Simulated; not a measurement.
# A Cu vacancy in chalcopyrite CuAlS2, 63 atoms, charge −1

Aim: the barrier for an atom's jump, from a relaxed start and a climbing-image band; single points by other levels frame it (PBEsol and HSE06).

Method: density functional theory, PAW datasets, plane waves.

### Step 1. The starting cell

63 atoms (15 Cu, 16 Al, 32 S); a = 10.509 Å, b = 10.509 Å, c = 10.460 Å, α = 90.00°, β = 90.00°, γ = 90.00°. All atoms were shaken off their sites by about 0.02 Å along each axis. Defect site 1: (0.500, 0.250, 0.250).

Plan of the steps: (2) PBEsol relaxation at the single k point (¼, ¼, ¼), on 1 × NVIDIA GB200 with 8 threads of Arm Neoverse-V2; (3) HSE06 single point at the single k point (¼, ¼, ¼), on 1 × NVIDIA GB200 with 8 threads of Arm Neoverse-V2; (4) PBEsol band at the single k point (¼, ¼, ¼), on 1 × NVIDIA GB200 with 8 threads of Arm Neoverse-V2; (5) HSE06 single point at the single k point (¼, ¼, ¼), on 1 × NVIDIA GB200 with 8 threads of Arm Neoverse-V2.

### Step 2. Relaxation of the positions (PBEsol)

Contents of in.yaml:

```yaml
crystal:
  lattice:
    - [10.509416, -0.000016, -0.000020]
    - [-0.000016, 10.509416, -0.000020]
    - [-0.000020, -0.000020, 10.460495]
  atoms:
    - { symbol: Cu, position: [0.000231, 0.002511, 0.999233] }
    - { symbol: Cu, position: [0.999764, 0.502633, 0.000006] }
    - { symbol: Cu, position: [0.499393, 0.998852, 0.001225] }
    - { symbol: Cu, position: [0.497000, 0.499277, 0.000791] }
    - { symbol: Cu, position: [0.002049, 0.251876, 0.250631] }
    - { symbol: Cu, position: [0.000419, 0.746554, 0.250978] }
    - { symbol: Cu, position: [0.499473, 0.749892, 0.248536] }
    - { symbol: Cu, position: [0.249139, 0.999384, 0.750976] }
    - { symbol: Cu, position: [0.252679, 0.499983, 0.747889] }
    - { symbol: Cu, position: [0.753754, 0.999964, 0.748176] }
    - { symbol: Cu, position: [0.749770, 0.499036, 0.750960] }
    - { symbol: Cu, position: [0.252607, 0.249317, 0.502632] }
    - { symbol: Cu, position: [0.246996, 0.749093, 0.502075] }
    - { symbol: Cu, position: [0.749544, 0.249261, 0.498156] }
    - { symbol: Cu, position: [0.749214, 0.751007, 0.500463] }
    - { symbol: Al, position: [0.001333, 0.002225, 0.503002] }
    - { symbol: Al, position: [0.002416, 0.501415, 0.501134] }
    - { symbol: Al, position: [0.502476, 0.999790, 0.497607] }
    - { symbol: Al, position: [0.497284, 0.500662, 0.497300] }
    - { symbol: Al, position: [0.251354, 0.999377, 0.245036] }
    - { symbol: Al, position: [0.248412, 0.503260, 0.248880] }
    - { symbol: Al, position: [0.747549, 0.002928, 0.248914] }
    - { symbol: Al, position: [0.749394, 0.499768, 0.250175] }
    - { symbol: Al, position: [0.249729, 0.250544, 0.001754] }
    - { symbol: Al, position: [0.247051, 0.748865, 0.997946] }
    - { symbol: Al, position: [0.748916, 0.248466, 0.001416] }
    - { symbol: Al, position: [0.750131, 0.754830, 0.997214] }
    - { symbol: Al, position: [0.998864, 0.247174, 0.745723] }
    - { symbol: Al, position: [0.998484, 0.749564, 0.747979] }
    - { symbol: Al, position: [0.497557, 0.249411, 0.748750] }
    - { symbol: Al, position: [0.503343, 0.746322, 0.748239] }
    - { symbol: S, position: [0.123754, 0.129675, 0.122086] }
    - { symbol: S, position: [0.125180, 0.625095, 0.123099] }
    - { symbol: S, position: [0.622775, 0.127141, 0.127115] }
    - { symbol: S, position: [0.623720, 0.621951, 0.128122] }
    - { symbol: S, position: [0.128718, 0.125530, 0.624607] }
    - { symbol: S, position: [0.124933, 0.620416, 0.622579] }
    - { symbol: S, position: [0.628295, 0.125287, 0.625195] }
    - { symbol: S, position: [0.626302, 0.628784, 0.625359] }
    - { symbol: S, position: [0.375453, 0.375395, 0.124653] }
    - { symbol: S, position: [0.374021, 0.875084, 0.127918] }
    - { symbol: S, position: [0.872061, 0.374740, 0.131251] }
    - { symbol: S, position: [0.875708, 0.874830, 0.123852] }
    - { symbol: S, position: [0.375030, 0.124530, 0.371659] }
    - { symbol: S, position: [0.374121, 0.623482, 0.379180] }
    - { symbol: S, position: [0.875893, 0.125817, 0.374581] }
    - { symbol: S, position: [0.876088, 0.620857, 0.375898] }
    - { symbol: S, position: [0.128284, 0.377547, 0.376450] }
    - { symbol: S, position: [0.125712, 0.876277, 0.378326] }
    - { symbol: S, position: [0.624762, 0.378381, 0.376674] }
    - { symbol: S, position: [0.624510, 0.875861, 0.375830] }
    - { symbol: S, position: [0.121081, 0.375949, 0.879130] }
    - { symbol: S, position: [0.124885, 0.876683, 0.875489] }
    - { symbol: S, position: [0.626465, 0.376055, 0.873306] }
    - { symbol: S, position: [0.630102, 0.875823, 0.875535] }
    - { symbol: S, position: [0.375084, 0.377427, 0.625947] }
    - { symbol: S, position: [0.378007, 0.876903, 0.626657] }
    - { symbol: S, position: [0.875624, 0.377115, 0.623268] }
    - { symbol: S, position: [0.872491, 0.877011, 0.621496] }
    - { symbol: S, position: [0.372868, 0.122613, 0.874929] }
    - { symbol: S, position: [0.371669, 0.625755, 0.874964] }
    - { symbol: S, position: [0.877370, 0.124367, 0.876671] }
    - { symbol: S, position: [0.873388, 0.625027, 0.876408] }
  symmetry: { detect: false }
kpoints:
  mp_grid: { grid: [1, 1, 1], shift: [0.25, 0.25, 0.25] }
hamiltonian:
  xc: pbesol
total_charge: -1
scf:
  occupations: { method: fermi_dirac, width: 0.01 }
relax:
  f_tol: 0.03
  max_steps: 80
  escape_saddle: false
  adjacent_minimum: "off"
output:
  forces: true
  eigenvalues: true
  populations: true
  charged_corrections: { epsilon: 7 }
```

Started as:

```sh
dft run in.yaml --threads 8 --pin off --max-ram 118750MiB --runs-dir r --events-out ev --progress --plain --backend cuda --devices 0, --max-vram 170GiB
```

From the report of the run (the log itself wasn't saved):

```
                           item             value
                    plane waves             22639
                       k points                 1
                          bands               326
                      electrons               526
SCF iterations of the last step                10
               free energy (eV)      -135586.1007
        E at zero smearing (eV)      -135586.1007
              Fermi energy (eV)             8.398
           largest force (eV/Å)  0.033 on atom 44
             monopole term (eV)             0.278
```

Run time: 4.5 s. Hardware: 1 × NVIDIA GB200 with 8 threads of Arm Neoverse-V2, shared host; peak host memory 1.9 GiB.

Recorded steps of the relaxation:

```
accepted step  energy change (eV)  largest force component (eV/Å)  SCF cycles
            1               0.000                           0.875           8
            2              -0.476                           0.375           7
            3              -0.616                           0.065           7
            4              -0.616                           0.046          10
            5              -0.618                           0.027          10
```

Largest shifts, less the median shift:

```
atom  shift (Å)      dx      dy      dz
 S50      0.112  -0.060  -0.057  -0.075
Al20      0.090   0.009   0.034   0.083
Al21      0.074   0.041  -0.057  -0.022
 S42      0.072   0.018   0.000  -0.070
 S55      0.069  -0.067  -0.017   0.000
 S32      0.067   0.023  -0.055   0.031
Al18      0.066  -0.062   0.019  -0.007
 Cu3      0.066   0.030   0.057   0.013
```

Neighbours of the vacant site, before and after:

```
atom  before (Å)  after (Å)  own shift (Å)
 S50       2.301      2.195          0.108
 S40       2.274      2.217          0.063
 S34       2.233      2.222          0.032
 S44       2.255      2.224          0.040
 Cu3       3.707      3.654          0.070
Cu14       3.690      3.665          0.060
Al19       3.692      3.667          0.063
Cu12       3.707      3.668          0.048
```

At the single k point (¼, ¼, ¼) the filled levels end at 7.130 eV and the empty ones begin at 9.667 eV, a spacing of 2.54 eV.

### Step 3. Single point with HSE06

Contents of in.yaml:

```yaml
crystal:
  lattice:
    - [10.509416, -0.000016, -0.000020]
    - [-0.000016, 10.509416, -0.000020]
    - [-0.000020, -0.000020, 10.460495]
  atoms:
    - { symbol: Cu, position: [0.000118, 0.001345, 0.000942] }
    - { symbol: Cu, position: [0.000404, 0.501258, 0.000763] }
    - { symbol: Cu, position: [0.502604, 0.004492, 0.002621] }
    - { symbol: Cu, position: [0.498123, 0.498273, 0.002551] }
    - { symbol: Cu, position: [0.000916, 0.250406, 0.251023] }
    - { symbol: Cu, position: [0.000787, 0.750375, 0.250455] }
    - { symbol: Cu, position: [0.500945, 0.750205, 0.250089] }
    - { symbol: Cu, position: [0.251619, 0.001672, 0.750405] }
    - { symbol: Cu, position: [0.251849, 0.500357, 0.750718] }
    - { symbol: Cu, position: [0.750034, 0.000890, 0.750442] }
    - { symbol: Cu, position: [0.750578, 0.499712, 0.750065] }
    - { symbol: Cu, position: [0.253428, 0.248805, 0.498163] }
    - { symbol: Cu, position: [0.250052, 0.751769, 0.500012] }
    - { symbol: Cu, position: [0.746481, 0.254079, 0.497890] }
    - { symbol: Cu, position: [0.750410, 0.750724, 0.499991] }
    - { symbol: Al, position: [0.999354, 0.001199, 0.499181] }
    - { symbol: Al, position: [0.999914, 0.500086, 0.498928] }
    - { symbol: Al, position: [0.496912, 0.001835, 0.497107] }
    - { symbol: Al, position: [0.502680, 0.498346, 0.496237] }
    - { symbol: Al, position: [0.252595, 0.002826, 0.253161] }
    - { symbol: Al, position: [0.252706, 0.498008, 0.246978] }
    - { symbol: Al, position: [0.747759, 0.002035, 0.246927] }
    - { symbol: Al, position: [0.747403, 0.496612, 0.252591] }
    - { symbol: Al, position: [0.251495, 0.254048, 0.003344] }
    - { symbol: Al, position: [0.250337, 0.750985, 0.000759] }
    - { symbol: Al, position: [0.748398, 0.247185, 0.002745] }
    - { symbol: Al, position: [0.749444, 0.749973, 0.000543] }
    - { symbol: Al, position: [0.000039, 0.250257, 0.749450] }
    - { symbol: Al, position: [0.000288, 0.750182, 0.749804] }
    - { symbol: Al, position: [0.500065, 0.250194, 0.749917] }
    - { symbol: Al, position: [0.500241, 0.749904, 0.749987] }
    - { symbol: S, position: [0.126287, 0.124659, 0.125227] }
    - { symbol: S, position: [0.126095, 0.625496, 0.125316] }
    - { symbol: S, position: [0.624559, 0.128829, 0.128970] }
    - { symbol: S, position: [0.626147, 0.623970, 0.124997] }
    - { symbol: S, position: [0.124281, 0.125482, 0.624264] }
    - { symbol: S, position: [0.124094, 0.624618, 0.624926] }
    - { symbol: S, position: [0.623093, 0.124204, 0.624421] }
    - { symbol: S, position: [0.623715, 0.624589, 0.624682] }
    - { symbol: S, position: [0.376496, 0.371584, 0.129159] }
    - { symbol: S, position: [0.374097, 0.875955, 0.125206] }
    - { symbol: S, position: [0.874142, 0.374959, 0.124774] }
    - { symbol: S, position: [0.874118, 0.874199, 0.125178] }
    - { symbol: S, position: [0.378381, 0.126321, 0.371872] }
    - { symbol: S, position: [0.373763, 0.624385, 0.375105] }
    - { symbol: S, position: [0.873121, 0.124282, 0.375045] }
    - { symbol: S, position: [0.874361, 0.623708, 0.374217] }
    - { symbol: S, position: [0.125674, 0.376392, 0.375000] }
    - { symbol: S, position: [0.124007, 0.876623, 0.374625] }
    - { symbol: S, position: [0.619391, 0.373152, 0.369662] }
    - { symbol: S, position: [0.625126, 0.876256, 0.375017] }
    - { symbol: S, position: [0.124479, 0.374341, 0.874660] }
    - { symbol: S, position: [0.124890, 0.874580, 0.874808] }
    - { symbol: S, position: [0.625264, 0.373432, 0.875589] }
    - { symbol: S, position: [0.624070, 0.874436, 0.875715] }
    - { symbol: S, position: [0.376651, 0.375694, 0.624358] }
    - { symbol: S, position: [0.375889, 0.874943, 0.625384] }
    - { symbol: S, position: [0.875454, 0.374483, 0.623783] }
    - { symbol: S, position: [0.875893, 0.875173, 0.625014] }
    - { symbol: S, position: [0.374141, 0.127463, 0.876092] }
    - { symbol: S, position: [0.375404, 0.626191, 0.875924] }
    - { symbol: S, position: [0.875027, 0.126146, 0.874602] }
    - { symbol: S, position: [0.874587, 0.626067, 0.874650] }
  symmetry: { detect: false }
kpoints:
  mp_grid: { grid: [1, 1, 1], shift: [0.25, 0.25, 0.25] }
hamiltonian:
  xc: hse06
total_charge: -1
scf:
  occupations: { method: fermi_dirac, width: 0.01 }
output:
  forces: true
  eigenvalues: true
  populations: true
  charged_corrections: { epsilon: 7 }
  eigenstates: { kpoints: [[0.25, 0.25, 0.25]], e_range: [-6.0, 6.0], localisation: true }
```

Started as:

```sh
dft run in.yaml --threads 8 --pin off --max-ram 118750MiB --runs-dir r --events-out ev --progress --plain --backend cuda --devices 0, --max-vram 170GiB
```

From the report of the run (the log itself wasn't saved):

```
                   item             value
            plane waves             22639
               k points                 1
                  bands               326
              electrons               526
         SCF iterations                23
   outer exchange loops                 3
       free energy (eV)      -136903.2292
E at zero smearing (eV)      -136903.2292
      Fermi energy (eV)             8.231
   largest force (eV/Å)  0.536 on atom 63
     monopole term (eV)             0.278
```

It took 18 s on 1 × NVIDIA GB200 with 8 threads of Arm Neoverse-V2, shared host; peak host memory 3.6 GiB.

Top filled level 6.330 eV, lowest empty level 10.137 eV: 3.81 eV apart at the single k point (¼, ¼, ¼).

Frontier states and how far they spread:

```
level (eV)  spin  filling  atoms sharing it  main element  its share  largest atom
     -0.22  both     2.00              35.2            Cu       0.52             –
     -0.20  both     2.00              26.9            Cu       0.52             –
     -0.15  both     2.00              36.7            Cu       0.49             –
     -0.09  both     2.00              38.6            Cu       0.47             –
      0.00  both     2.00              44.3            Cu       0.48             –
      3.81  both     0.00              56.8             S       0.39             –
      3.81  both     0.00              56.3             S       0.39             –
      3.83  both     0.00              56.9             S       0.39             –
```


### Step 4. The band

Changes to in.yaml since step 3:

```diff
@@ -73,3 +73,3 @@
 hamiltonian:
-  xc: hse06
+  xc: pbesol
 total_charge: -1
@@ -77,7 +77,70 @@
   occupations: { method: fermi_dirac, width: 0.01 }
-output:
-  forces: true
-  eigenvalues: true
-  populations: true
-  charged_corrections: { epsilon: 7 }
-  eigenstates: { kpoints: [[0.25, 0.25, 0.25]], e_range: [-6.0, 6.0], localisation: true }
+neb:
+  images: 5
+  f_tol: 0.06
+  max_iterations: 90
+  relax_end_points: true
+  final_atoms:
+    - { symbol: Cu, position: [0.000118, 0.001345, 0.000942] }
+    - { symbol: Cu, position: [0.000404, 0.501258, 0.000763] }
+    - { symbol: Cu, position: [0.502604, 0.004492, 0.002621] }
+    - { symbol: Cu, position: [0.500000, 0.250000, 0.250000] }
+    - { symbol: Cu, position: [0.000916, 0.250406, 0.251023] }
+    - { symbol: Cu, position: [0.000787, 0.750375, 0.250455] }
+    - { symbol: Cu, position: [0.500945, 0.750205, 0.250089] }
+    - { symbol: Cu, position: [0.251619, 0.001672, 0.750405] }
+    - { symbol: Cu, position: [0.251849, 0.500357, 0.750718] }
+    - { symbol: Cu, position: [0.750034, 0.000890, 0.750442] }
+    - { symbol: Cu, position: [0.750578, 0.499712, 0.750065] }
+    - { symbol: Cu, position: [0.253428, 0.248805, 0.498163] }
+    - { symbol: Cu, position: [0.250052, 0.751769, 0.500012] }
+    - { symbol: Cu, position: [0.746481, 0.254079, 0.497890] }
+    - { symbol: Cu, position: [0.750410, 0.750724, 0.499991] }
+    - { symbol: Al, position: [0.999354, 0.001199, 0.499181] }
+    - { symbol: Al, position: [0.999914, 0.500086, 0.498928] }
+    - { symbol: Al, position: [0.496912, 0.001835, 0.497107] }
+    - { symbol: Al, position: [0.502680, 0.498346, 0.496237] }
+    - { symbol: Al, position: [0.252595, 0.002826, 0.253161] }
+    - { symbol: Al, position: [0.252706, 0.498008, 0.246978] }
+    - { symbol: Al, position: [0.747759, 0.002035, 0.246927] }
+    - { symbol: Al, position: [0.747403, 0.496612, 0.252591] }
+    - { symbol: Al, position: [0.251495, 0.254048, 0.003344] }
+    - { symbol: Al, position: [0.250337, 0.750985, 0.000759] }
+    - { symbol: Al, position: [0.748398, 0.247185, 0.002745] }
+    - { symbol: Al, position: [0.749444, 0.749973, 0.000543] }
+    - { symbol: Al, position: [0.000039, 0.250257, 0.749450] }
+    - { symbol: Al, position: [0.000288, 0.750182, 0.749804] }
+    - { symbol: Al, position: [0.500065, 0.250194, 0.749917] }
+    - { symbol: Al, position: [0.500241, 0.749904, 0.749987] }
+    - { symbol: S, position: [0.126287, 0.124659, 0.125227] }
+    - { symbol: S, position: [0.126095, 0.625496, 0.125316] }
+    - { symbol: S, position: [0.624559, 0.128829, 0.128970] }
+    - { symbol: S, position: [0.626147, 0.623970, 0.124997] }
+    - { symbol: S, position: [0.124281, 0.125482, 0.624264] }
+    - { symbol: S, position: [0.124094, 0.624618, 0.624926] }
+    - { symbol: S, position: [0.623093, 0.124204, 0.624421] }
+    - { symbol: S, position: [0.623715, 0.624589, 0.624682] }
+    - { symbol: S, position: [0.376496, 0.371584, 0.129159] }
+    - { symbol: S, position: [0.374097, 0.875955, 0.125206] }
+    - { symbol: S, position: [0.874142, 0.374959, 0.124774] }
+    - { symbol: S, position: [0.874118, 0.874199, 0.125178] }
+    - { symbol: S, position: [0.378381, 0.126321, 0.371872] }
+    - { symbol: S, position: [0.373763, 0.624385, 0.375105] }
+    - { symbol: S, position: [0.873121, 0.124282, 0.375045] }
+    - { symbol: S, position: [0.874361, 0.623708, 0.374217] }
+    - { symbol: S, position: [0.125674, 0.376392, 0.375000] }
+    - { symbol: S, position: [0.124007, 0.876623, 0.374625] }
+    - { symbol: S, position: [0.619391, 0.373152, 0.369662] }
+    - { symbol: S, position: [0.625126, 0.876256, 0.375017] }
+    - { symbol: S, position: [0.124479, 0.374341, 0.874660] }
+    - { symbol: S, position: [0.124890, 0.874580, 0.874808] }
+    - { symbol: S, position: [0.625264, 0.373432, 0.875589] }
+    - { symbol: S, position: [0.624070, 0.874436, 0.875715] }
+    - { symbol: S, position: [0.376651, 0.375694, 0.624358] }
+    - { symbol: S, position: [0.375889, 0.874943, 0.625384] }
+    - { symbol: S, position: [0.875454, 0.374483, 0.623783] }
+    - { symbol: S, position: [0.875893, 0.875173, 0.625014] }
+    - { symbol: S, position: [0.374141, 0.127463, 0.876092] }
+    - { symbol: S, position: [0.375404, 0.626191, 0.875924] }
+    - { symbol: S, position: [0.875027, 0.126146, 0.874602] }
+    - { symbol: S, position: [0.874587, 0.626067, 0.874650] }
```

Started as:

```sh
dft run in.yaml --threads 8 --pin off --max-ram 118750MiB --runs-dir r --events-out ev --progress --plain --backend cuda --devices 0, --max-vram 170GiB
```

Only the run's report was kept, not its log:

```
                           item             value
                    plane waves             22639
                       k points                 1
                          bands               326
                      electrons               526
SCF iterations of the last step                10
               free energy (eV)      -135585.1742
        E at zero smearing (eV)      -135585.1742
              Fermi energy (eV)             8.224
           largest force (eV/Å)  0.042 on atom 50
```

Wall time 33 s (1 × NVIDIA GB200 with 8 threads of Arm Neoverse-V2, shared host); peak host memory 2.6 GiB.

The converged band, image by image:

```
image  path (Å)  energy (eV)  Cu4: x      y  z (Å)
    0      0.00        0.000   5.232  5.233  0.034
    1      0.69        0.247   5.527  4.829  0.436
    2      1.39        0.673   5.803  4.424  0.894
    3      2.08        0.928   5.922  4.033  1.420
    4      2.76        0.669   5.796  3.521  1.805
    5      3.45        0.245   5.525  3.080  2.214
    6      4.13        0.000   5.240  2.670  2.596
```

At the highest image the nearest atoms to Cu4 are S40 at 2.19 Å, S50 at 2.44 Å, S35 at 2.52 Å, S54 at 2.66 Å, Al23 at 2.69 Å.

The barrier read from these images is 0.93 eV, at the single k point (¼, ¼, ¼) in a cell of 63 atoms.

[end of part 1 of 2]
